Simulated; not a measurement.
# AgPb15S16: the cost of one run

Computed with an electronic-structure code (DFT, PBE, plane-wave PAW, default files, scalar-relativistic, as far as a step names no other, unless a step's input says otherwise).

### Step 1. Starting point

It takes space group Pm (No. 6, monoclinic). The conventional cell has a = 11.759 Å, b = 11.600 Å, c = 11.762 Å, α = 90.00°, β = 95.27°, γ = 90.00°. Around Ag (site symmetry m) lie 5 S at 2.75 to 2.98 Å. Around Pb (site symmetry 1) lie 5 S at 2.75 to 2.98 Å. Around Pb (site symmetry m) lie 5 S at 2.75 to 2.98 Å. Only part of the 24 independent sites is listed.

Coordinates:

```cif
data_structure
_symmetry_space_group_name_H-M 'Pm'
_symmetry_Int_Tables_number 6
_cell_length_a 11.7590
_cell_length_b 11.6000
_cell_length_c 11.7620
_cell_angle_alpha 90.000
_cell_angle_beta 95.270
_cell_angle_gamma 90.000
_cell_volume 1597.61
loop_
_atom_site_label
_atom_site_type_symbol
_atom_site_symmetry_multiplicity
_atom_site_Wyckoff_symbol
_atom_site_fract_x
_atom_site_fract_y
_atom_site_fract_z
_atom_site_occupancy
Ag1 Ag 1 b 0.63638 0.50000 0.38780 1
Pb1 Pb 2 c 0.63638 0.25000 0.63780 1
Pb2 Pb 1 a 0.63638 0.00000 0.38780 1
Pb3 Pb 1 b 0.63638 0.50000 0.88780 1
Pb4 Pb 2 c 0.63638 0.25000 0.13780 1
Pb5 Pb 1 a 0.63638 0.00000 0.88780 1
Pb6 Pb 1 b 0.36362 0.50000 0.11220 1
Pb7 Pb 2 c 0.36362 0.25000 0.36220 1
Pb8 Pb 1 a 0.36362 0.00000 0.11220 1
Pb9 Pb 1 b 0.36362 0.50000 0.61220 1
Pb10 Pb 2 c 0.36362 0.25000 0.86220 1
Pb11 Pb 1 a 0.36362 0.00000 0.61220 1
S1 S 1 b 0.59860 0.50000 0.13420 1
S2 S 2 c 0.59860 0.25000 0.38420 1
S3 S 1 a 0.59860 0.00000 0.13420 1
S4 S 1 b 0.59860 0.50000 0.63420 1
S5 S 2 c 0.59860 0.25000 0.88420 1
S6 S 1 a 0.59860 0.00000 0.63420 1
S7 S 1 b 0.40140 0.50000 0.36580 1
S8 S 2 c 0.40140 0.25000 0.61580 1
S9 S 1 a 0.40140 0.00000 0.36580 1
S10 S 1 b 0.40140 0.50000 0.86580 1
S11 S 2 c 0.40140 0.25000 0.11580 1
S12 S 1 a 0.40140 0.00000 0.86580 1
```

Atom 1 of the input is the impurity.

### Step 2. Single point at the given positions

input.yaml reads:

```yaml
crystal:
  lattice:
    - [11.762, 0.0, 0.0]
    - [0.0, 11.6, 0.0]
    - [-1.0800549142, 0.0, 11.7092938464]
  atoms:
    - { symbol: Ag, position: [0.3878, 0.5, 0.63638] }
    - { symbol: Pb, position: [0.6378, 0.75, 0.63638] }
    - { symbol: Pb, position: [0.3878, 0.0, 0.63638] }
    - { symbol: Pb, position: [0.6378, 0.25, 0.63638] }
    - { symbol: Pb, position: [0.8878, 0.5, 0.63638] }
    - { symbol: Pb, position: [0.1378, 0.75, 0.63638] }
    - { symbol: Pb, position: [0.8878, 0.0, 0.63638] }
    - { symbol: Pb, position: [0.1378, 0.25, 0.63638] }
    - { symbol: Pb, position: [0.1122, 0.5, 0.36362] }
    - { symbol: Pb, position: [0.3622, 0.75, 0.36362] }
    - { symbol: Pb, position: [0.1122, 0.0, 0.36362] }
    - { symbol: Pb, position: [0.3622, 0.25, 0.36362] }
    - { symbol: Pb, position: [0.6122, 0.5, 0.36362] }
    - { symbol: Pb, position: [0.8622, 0.75, 0.36362] }
    - { symbol: Pb, position: [0.6122, 0.0, 0.36362] }
    - { symbol: Pb, position: [0.8622, 0.25, 0.36362] }
    - { symbol: S, position: [0.1342, 0.5, 0.5986] }
    - { symbol: S, position: [0.3842, 0.75, 0.5986] }
    - { symbol: S, position: [0.1342, 0.0, 0.5986] }
    - { symbol: S, position: [0.3842, 0.25, 0.5986] }
    - { symbol: S, position: [0.6342, 0.5, 0.5986] }
    - { symbol: S, position: [0.8842, 0.75, 0.5986] }
    - { symbol: S, position: [0.6342, 0.0, 0.5986] }
    - { symbol: S, position: [0.8842, 0.25, 0.5986] }
    - { symbol: S, position: [0.3658, 0.5, 0.4014] }
    - { symbol: S, position: [0.6158, 0.75, 0.4014] }
    - { symbol: S, position: [0.3658, 0.0, 0.4014] }
    - { symbol: S, position: [0.6158, 0.25, 0.4014] }
    - { symbol: S, position: [0.8658, 0.5, 0.4014] }
    - { symbol: S, position: [0.1158, 0.75, 0.4014] }
    - { symbol: S, position: [0.8658, 0.0, 0.4014] }
    - { symbol: S, position: [0.1158, 0.25, 0.4014] }
total_charge: -1
kpoints:
  mp_grid: { grid: [2, 2, 2] }
scf:
  occupations: { method: fermi_dirac, width: 0.01 }
hamiltonian:
  xc: pbe
  pseudopotentials: { kind: paw }
output:
  forces: true
  stress: true
  populations: true
  efg: { quadrupole_moments_barn: { S: -0.0694 }, contact_densities: true }
```

Command:

```
> dft run input.yaml --threads 4 --pin off --max-ram 8192MiB --backend cpu --events-out ev --progress --plain --runs-dir out
```

What time and memory should one allow on 4 threads of Arm Neoverse V2, shared host?

About 71 s, with a peak of 6.6 GiB.
